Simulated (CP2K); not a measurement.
# C3H12GaN (SMILES C[Ga-](C)(C)[NH3+]): levels of theory compared

Wanted: a comparison of 3 runs (BLYP-D3(BJ)/DZVP-MOLOPT-SR-GTH, PBE/DZVP-MOLOPT-SR-GTH, PBE/TZV2P-MOLOPT-PBE-GTH) of C3H12GaN. 

The calculation is run with CP2K 2026.2.

### 1 The system as given

The species is C3H12GaN (17 atoms), meant as a singlet with charge 0. SMILES: `C[Ga-](C)(C)[NH3+]`. The coordinates come from a PBE0-D4/def2-TZVP relaxation.

Bond lengths: C1–Ga2 1.995 Å, Ga2–C3 1.995 Å, Ga2–C4 1.995 Å, Ga2–N5 2.185 Å, C1–H6 1.094 Å, C1–H7 1.094 Å, C1–H8 1.094 Å, C3–H9 1.094 Å, C3–H10 1.094 Å, C3–H11 1.094 Å, C4–H12 1.094 Å, C4–H13 1.094 Å, C4–H14 1.094 Å, N5–H15 1.013 Å, N5–H16 1.013 Å, N5–H17 1.013 Å. Some angles: C1–Ga2–C3 117.9°, C1–Ga2–C4 117.9°, C1–Ga2–N5 98.5°, C3–Ga2–C4 117.9°, C3–Ga2–N5 98.5°, C4–Ga2–N5 98.5°, Ga2–C1–H6 110.3°, Ga2–C1–H7 112.2°, Ga2–C1–H8 112.2°, Ga2–C3–H9 112.2°.

### 2 A single-point energy at BLYP-D3(BJ)/DZVP-MOLOPT-SR-GTH (core potential) (run 1)

molecule.xyz reads:

```xyz
17

C     -0.724690     0.767350    -1.780960
Ga     0.155500    -0.156590    -0.247090
C      2.027140     0.365110     0.206730
C     -0.422310    -2.018890     0.176160
N     -0.870130     0.876400     1.382070
H     -0.337770     0.382760    -2.729300
H     -0.538820     1.845740    -1.776900
H     -1.807520     0.609810    -1.793330
H      2.328700     0.007070     1.195860
H      2.727720    -0.067300    -0.513810
H      2.173270     1.449260     0.179340
H     -0.082930    -2.343380     1.164610
H     -0.002060    -2.721570    -0.549520
H     -1.509750    -2.134500     0.136040
H     -0.554260     0.531670     2.281190
H     -1.871800     0.734050     1.323650
H     -0.690280     1.873060     1.345280
```

mol.inp reads:

```
&GLOBAL
   PROJECT mol
   RUN_TYPE ENERGY
   PRINT_LEVEL MEDIUM
&END GLOBAL

&FORCE_EVAL
   METHOD QS
   &DFT
      BASIS_SET_FILE_NAME BASIS_MOLOPT
      POTENTIAL_FILE_NAME GTH_POTENTIALS
      &QS
         METHOD GPW
         EPS_DEFAULT 1.0E-10
      &END QS
      &MGRID
         CUTOFF 400
         REL_CUTOFF 50
         NGRIDS 4
      &END MGRID
      &POISSON
         PERIODIC NONE
         POISSON_SOLVER MULTIPOLE
      &END POISSON
      &SCF
         SCF_GUESS ATOMIC
         EPS_SCF 1.0E-06
         MAX_SCF 50
         &OT
            MINIMIZER DIIS
            PRECONDITIONER FULL_SINGLE_INVERSE
         &END OT
         &OUTER_SCF
            EPS_SCF 1.0E-06
            MAX_SCF 5
         &END OUTER_SCF
      &END SCF
      &XC
         &XC_FUNCTIONAL BLYP
         &END XC_FUNCTIONAL
         &VDW_POTENTIAL
            POTENTIAL_TYPE PAIR_POTENTIAL
            &PAIR_POTENTIAL
               TYPE DFTD3(BJ)
               PARAMETER_FILE_NAME dftd3.dat
               REFERENCE_FUNCTIONAL BLYP
               R_CUTOFF 15
            &END PAIR_POTENTIAL
         &END VDW_POTENTIAL
      &END XC
      &PRINT
         &MOMENTS
            PERIODIC F
            REFERENCE COM
            MAX_MOMENT 1
         &END MOMENTS
         &MO_CUBES
            NLUMO 3
            NHOMO -1
            WRITE_CUBE F
         &END MO_CUBES
         &HIRSHFELD OFF
         &END HIRSHFELD
      &END PRINT
   &END DFT
   &SUBSYS
      &CELL
         ABC 11.6 11.6 12
         PERIODIC NONE
      &END CELL
      &TOPOLOGY
         COORD_FILE_NAME molecule.xyz
         COORD_FILE_FORMAT XYZ
         &CENTER_COORDINATES
         &END CENTER_COORDINATES
      &END TOPOLOGY
      &KIND C
         BASIS_SET DZVP-MOLOPT-SR-GTH-q4
         POTENTIAL GTH-BLYP-q4
      &END KIND
      &KIND Ga
         BASIS_SET DZVP-MOLOPT-SR-GTH-q13
         POTENTIAL GTH-BLYP-q13
      &END KIND
      &KIND N
         BASIS_SET DZVP-MOLOPT-SR-GTH-q5
         POTENTIAL GTH-BLYP-q5
      &END KIND
      &KIND H
         BASIS_SET DZVP-MOLOPT-SR-GTH-q1
         POTENTIAL GTH-BLYP-q1
      &END KIND
   &END SUBSYS
&END FORCE_EVAL
```

On the command line:

```bash
$ OMP_NUM_THREADS=1 cp2k.psmp mol.inp > mol.out
```

The log of the run:

```text
CP2K| version string:                                       CP2K version 2026.2
[...]
 GLOBAL| Method name                                                        CP2K
[...]
 GLOBAL| Run type                                                         ENERGY
[...]
 DFT| Spin restricted Kohn-Sham (RKS) calculation                            RKS
 DFT| Multiplicity                                                             1
[...]
 DFT| Charge                                                                   0
[...]
 FUNCTIONAL| BECKE88:
 FUNCTIONAL| LYP:
[...]
 QS| Method:                                                                 GPW
[...]
 QS| Density cutoff [a.u.]:                                                200.0
[...]
 QS| Relative density cutoff [a.u.]:                                        25.0
[...]
                             - Atoms:                                         17
[...]
                             - Spherical basis functions:                    137
[...]
 Number of electrons:                                                         42
[...]
     1 OT DIIS     0.80E-01    9.0     0.16629386      -102.5329123415 -1.03E+02
[...]
    39 OT DIIS     0.80E-01    6.5     0.00000099      -108.4966069838 -1.25E-09
  *** SCF run converged in    39 steps ***
[...]
  Overlap energy of the core charge distribution:               0.00000271411628
  Self energy of the core charge distribution:               -179.20397704536080
  Core Hamiltonian energy:                                     55.54792381767247
  Hartree energy:                                              37.41474757151821
  Exchange-correlation energy:                                -22.22981655262060
  Dispersion energy:                                           -0.02548748915547
  Total energy:                                              -108.49660698382991
[...]
  Dipole moment [Debye]
    X= -0.2029746E+01 Y=  0.2040282E+01 Z=  0.3207200E+01  Total=      4.3091470
[...]
 HOMO - LUMO gap [eV] :    5.947751
 ENERGY| Total FORCE_EVAL ( QS ) energy [hartree]           -108.496606983829906
[...]
```

Wall time 5.1 min (1 thread of AMD EPYC (Zen 3), shared host); peak memory 1.3 GiB.

### 3 A single-point energy at PBE/DZVP-MOLOPT-SR-GTH (core potential) (run 2)

job.inp reads:

```
&FORCE_EVAL
 METHOD QUICKSTEP
 &DFT
  BASIS_SET_FILE_NAME BASIS_MOLOPT
  POTENTIAL_FILE_NAME GTH_POTENTIALS
  &QS
   METHOD GPW
   EPS_DEFAULT 1.0E-10
  &END QS
  &MGRID
   CUTOFF 400
   REL_CUTOFF 50
   NGRIDS 4
  &END MGRID
  &POISSON
   PERIODIC NONE
   POISSON_SOLVER MULTIPOLE
  &END POISSON
  # self-consistent field
  &SCF
   SCF_GUESS ATOMIC
   EPS_SCF 1.0E-06
   MAX_SCF 150
   ADDED_MOS 5
   &DIAGONALIZATION
    ALGORITHM STANDARD
   &END DIAGONALIZATION
   &MIXING
    METHOD BROYDEN_MIXING
    ALPHA 0.3
    NBUFFER 8
   &END MIXING
  &END SCF
  &XC
   &XC_FUNCTIONAL PBE
   &END XC_FUNCTIONAL
  &END XC
  &PRINT
   &MOMENTS
    PERIODIC F
    REFERENCE COM
    MAX_MOMENT 1
   &END MOMENTS
   &MO ON
    ENERGIES T
    OCCUPATION_NUMBERS T
    NDIGITS 6
    &EACH
     QS_SCF 0
    &END EACH
    ADD_LAST NUMERIC
   &END MO
   &HIRSHFELD OFF
   &END HIRSHFELD
  &END PRINT
 &END DFT
 # atoms, cell and kinds
 &SUBSYS
  &CELL
   ABC 11.6 11.6 12
   PERIODIC NONE
  &END CELL
  &COORD
   C     -0.724690     0.767350    -1.780960
   Ga     0.155500    -0.156590    -0.247090
   C      2.027140     0.365110     0.206730
   C     -0.422310    -2.018890     0.176160
   N     -0.870130     0.876400     1.382070
   H     -0.337770     0.382760    -2.729300
   H     -0.538820     1.845740    -1.776900
   H     -1.807520     0.609810    -1.793330
   H      2.328700     0.007070     1.195860
   H      2.727720    -0.067300    -0.513810
   H      2.173270     1.449260     0.179340
   H     -0.082930    -2.343380     1.164610
   H     -0.002060    -2.721570    -0.549520
   H     -1.509750    -2.134500     0.136040
   H     -0.554260     0.531670     2.281190
   H     -1.871800     0.734050     1.323650
   H     -0.690280     1.873060     1.345280
  &END COORD
  &TOPOLOGY
   &CENTER_COORDINATES
   &END CENTER_COORDINATES
  &END TOPOLOGY
  &KIND C
   BASIS_SET DZVP-MOLOPT-SR-GTH-q4
   POTENTIAL GTH-PBE-q4
  &END KIND
  &KIND Ga
   BASIS_SET DZVP-MOLOPT-SR-GTH-q13
   POTENTIAL GTH-PBE-q13
  &END KIND
  &KIND N
   BASIS_SET DZVP-MOLOPT-SR-GTH-q5
   POTENTIAL GTH-PBE-q5
  &END KIND
  &KIND H
   BASIS_SET DZVP-MOLOPT-SR-GTH-q1
   POTENTIAL GTH-PBE-q1
  &END KIND
 &END SUBSYS
&END FORCE_EVAL
&GLOBAL
 PROJECT_NAME job
 RUN_TYPE ENERGY
 PRINT_LEVEL MEDIUM
&END GLOBAL
```

On the command line:

```bash
$ OMP_NUM_THREADS=1 cp2k.psmp -i job.inp > job.out 2>&1
```

The log of the run:

```text
CP2K| version string:                                       CP2K version 2026.2
[...]
 GLOBAL| Method name                                                        CP2K
[...]
 GLOBAL| Run type                                                         ENERGY
[...]
 DFT| Spin restricted Kohn-Sham (RKS) calculation                            RKS
 DFT| Multiplicity                                                             1
[...]
 DFT| Charge                                                                   0
[...]
 FUNCTIONAL| PBE:
 QS| Method:                                                                 GPW
[...]
 QS| Density cutoff [a.u.]:                                                200.0
[...]
 QS| Relative density cutoff [a.u.]:                                        25.0
[...]
                             - Atoms:                                         17
[...]
                             - Spherical basis functions:                    137
[...]
 Number of electrons:                                                         42
[...]
     1 NoMix/Diag. 0.30E+00    7.9     1.25990567      -106.9701742879 -1.07E+02
[...]
    20 Broy./Diag. 0.30E+00   11.3     0.00000052      -108.7295577794 -5.02E-06
  *** SCF run converged in    20 steps ***
[...]
  Overlap energy of the core charge distribution:               0.00000279520377
  Self energy of the core charge distribution:               -179.07524810562762
  Core Hamiltonian energy:                                     55.25076744442587
  Hartree energy:                                              37.42242443823000
  Exchange-correlation energy:                                -22.32750435165834
  Total energy:                                              -108.72955777942632
[...]
  Dipole moment [Debye]
    X= -0.2026003E+01 Y=  0.2040206E+01 Z=  0.3211816E+01  Total=      4.3107876
 ENERGY| Total FORCE_EVAL ( QS ) energy [hartree]           -108.729557779426315
[...]
```

It took 3.5 min on 1 thread of AMD EPYC (Zen 3), shared host; peak memory 2.2 GiB.

### 4 A single-point energy at PBE/TZV2P-MOLOPT-PBE-GTH (core potential) (run 3)

gas.inp reads:

```
&GLOBAL
  PROJECT gas
  RUN_TYPE ENERGY
  PRINT_LEVEL MEDIUM
&END GLOBAL

&FORCE_EVAL
  METHOD QUICKSTEP
  &DFT
    BASIS_SET_FILE_NAME BASIS_MOLOPT_UZH
    POTENTIAL_FILE_NAME POTENTIAL_UZH
    CHARGE 0
    MULTIPLICITY 1
    &QS
      METHOD GPW
      EPS_DEFAULT 1.0E-10
    &END QS
    &MGRID
      CUTOFF 400
      REL_CUTOFF 50
      NGRIDS 4
    &END MGRID
    &POISSON
      PERIODIC NONE
      POISSON_SOLVER MULTIPOLE
    &END POISSON
    &SCF
      SCF_GUESS ATOMIC
      EPS_SCF 1.0E-06
      MAX_SCF 100
      ADDED_MOS 3
      &DIAGONALIZATION
        ALGORITHM STANDARD
      &END DIAGONALIZATION
      &MIXING
        METHOD PULAY_MIXING
        ALPHA 0.3
        NBUFFER 4
      &END MIXING
    &END SCF
    &XC
      &XC_FUNCTIONAL PBE
      &END XC_FUNCTIONAL
    &END XC
    &PRINT
      &MOMENTS
        PERIODIC F
        REFERENCE COM
        MAX_MOMENT 1
      &END MOMENTS
      &MO ON
        ENERGIES T
        OCCUPATION_NUMBERS T
        NDIGITS 6
        &EACH
          QS_SCF 0
        &END EACH
        ADD_LAST NUMERIC
      &END MO
      &HIRSHFELD OFF
      &END HIRSHFELD
    &END PRINT
  &END DFT
  &SUBSYS
    &CELL
      ABC [angstrom] 11.6 11.6 12
      PERIODIC NONE
    &END CELL
    &COORD
      UNIT bohr
      C     -1.3694656     1.4500813    -3.3655266
      Ga     0.2938524    -0.2959122    -0.4669324
      C      3.8307394     0.6899579     0.3906631
      C     -0.7980502    -3.8151492     0.3328942
      N     -1.6443074     1.6561560     2.6117338
      H     -0.6382928     0.7233116    -5.1576295
      H     -1.0182222     3.4879431    -3.3578544
      H     -3.4157178     1.1523739    -3.3889026
      H      4.4006052     0.0133604     2.2598479
      H      5.1546437    -0.1271786    -0.9709602
      H      4.1068851     2.7387045     0.3389035
      H     -0.1567150    -4.4283464     2.2007939
      H     -0.0038928    -5.1430219    -1.0384423
      H     -2.8530140    -4.0336204     0.2570783
      H     -1.0473996     1.0047107     4.3108243
      H     -3.5371894     1.3871535     2.5013360
      H     -1.3044401     3.5395704     2.5422108
    &END COORD
    &TOPOLOGY
      &CENTER_COORDINATES
      &END CENTER_COORDINATES
    &END TOPOLOGY
    &KIND C
      BASIS_SET TZV2P-MOLOPT-PBE-GTH-q4
      POTENTIAL GTH-PBE-q4
    &END KIND
    &KIND Ga
      BASIS_SET TZV2P-MOLOPT-PBE-GTH-q13
      POTENTIAL GTH-PBE-q13
    &END KIND
    &KIND N
      BASIS_SET TZV2P-MOLOPT-PBE-GTH-q5
      POTENTIAL GTH-PBE-q5
    &END KIND
    &KIND H
      BASIS_SET TZV2P-MOLOPT-PBE-GTH-q1
      POTENTIAL GTH-PBE-q1
    &END KIND
  &END SUBSYS
&END FORCE_EVAL
```

On the command line:

```bash
$ OMP_NUM_THREADS=1 cp2k.psmp gas.inp > gas.out
```

The log of the run:

```text
CP2K| version string:                                       CP2K version 2026.2
[...]
 GLOBAL| Method name                                                        CP2K
[...]
 GLOBAL| Run type                                                         ENERGY
[...]
 DFT| Spin restricted Kohn-Sham (RKS) calculation                            RKS
 DFT| Multiplicity                                                             1
[...]
 DFT| Charge                                                                   0
[...]
 FUNCTIONAL| PBE:
 QS| Method:                                                                 GPW
[...]
 QS| Density cutoff [a.u.]:                                                200.0
[...]
 QS| Relative density cutoff [a.u.]:                                        25.0
[...]
                             - Atoms:                                         17
[...]
                             - Spherical basis functions:                    325
[...]
 Number of electrons:                                                         42
[...]
     1 NoMix/Diag. 0.30E+00    8.1     1.38626121      -107.7662348120 -1.08E+02
[...]
    25 Pulay/Diag. 0.30E+00    9.1     0.00000081      -108.7443425850 -7.05E-07
  *** SCF run converged in    25 steps ***
[...]
  Overlap energy of the core charge distribution:               0.00000287370728
  Self energy of the core charge distribution:               -179.01217977761070
  Core Hamiltonian energy:                                     55.19907860647984
  Hartree energy:                                              37.37975557972156
  Exchange-correlation energy:                                -22.31099986726501
  Total energy:                                              -108.74434258496703
[...]
  Dipole moment [Debye]
    X= -0.2010830E+01 Y=  0.2024960E+01 Z=  0.3186332E+01  Total=      4.2774542
 ENERGY| Total FORCE_EVAL ( QS ) energy [hartree]           -108.744342584967029
[...]
```

Wall time 3.8 min (1 thread of AMD EPYC (Zen 3), shared host); peak memory 1.7 GiB.

### 5 All runs side by side

```tsv
run	level	core potential	iteration cap	energy (Eh)	dipole moment (D)	HOMO energy (eV)	LUMO energy (eV)	wall time
1	BLYP-D3(BJ)/DZVP-MOLOPT-SR-GTH (core potential)	GTH-BLYP	50	-108.496607	4.31	-5.21	0.74	5.1 min
2	PBE/DZVP-MOLOPT-SR-GTH (core potential)	GTH-PBE	150	-108.729558	4.31	-5.37	0.72	3.5 min
3	PBE/TZV2P-MOLOPT-PBE-GTH (core potential)	GTH-PBE	100	-108.744343	4.28	-5.46	-0.56	3.8 min
```

### 6 What came out

| quantity | value |
| --- | --- |
| run 3: total energy | -108.74434 Eh |
| run 3: dipole moment | 4.28 D |
| run 3: HOMO energy | -5.46 eV |
| run 3: LUMO energy | -0.56 eV |
| run 3: HOMO–LUMO gap | 4.90 eV |

What this shows: The dipole moment (its size) runs from 4.28 D (PBE/TZV2P-MOLOPT-PBE-GTH) to 4.31 D (PBE/DZVP-MOLOPT-SR-GTH). The HOMO–LUMO gap runs from 4.90 eV (PBE/TZV2P-MOLOPT-PBE-GTH) to 6.09 eV (PBE/DZVP-MOLOPT-SR-GTH). Totals of different functionals can't be ranked against each other. All runs together took 12 min, the longest 5.1 min.
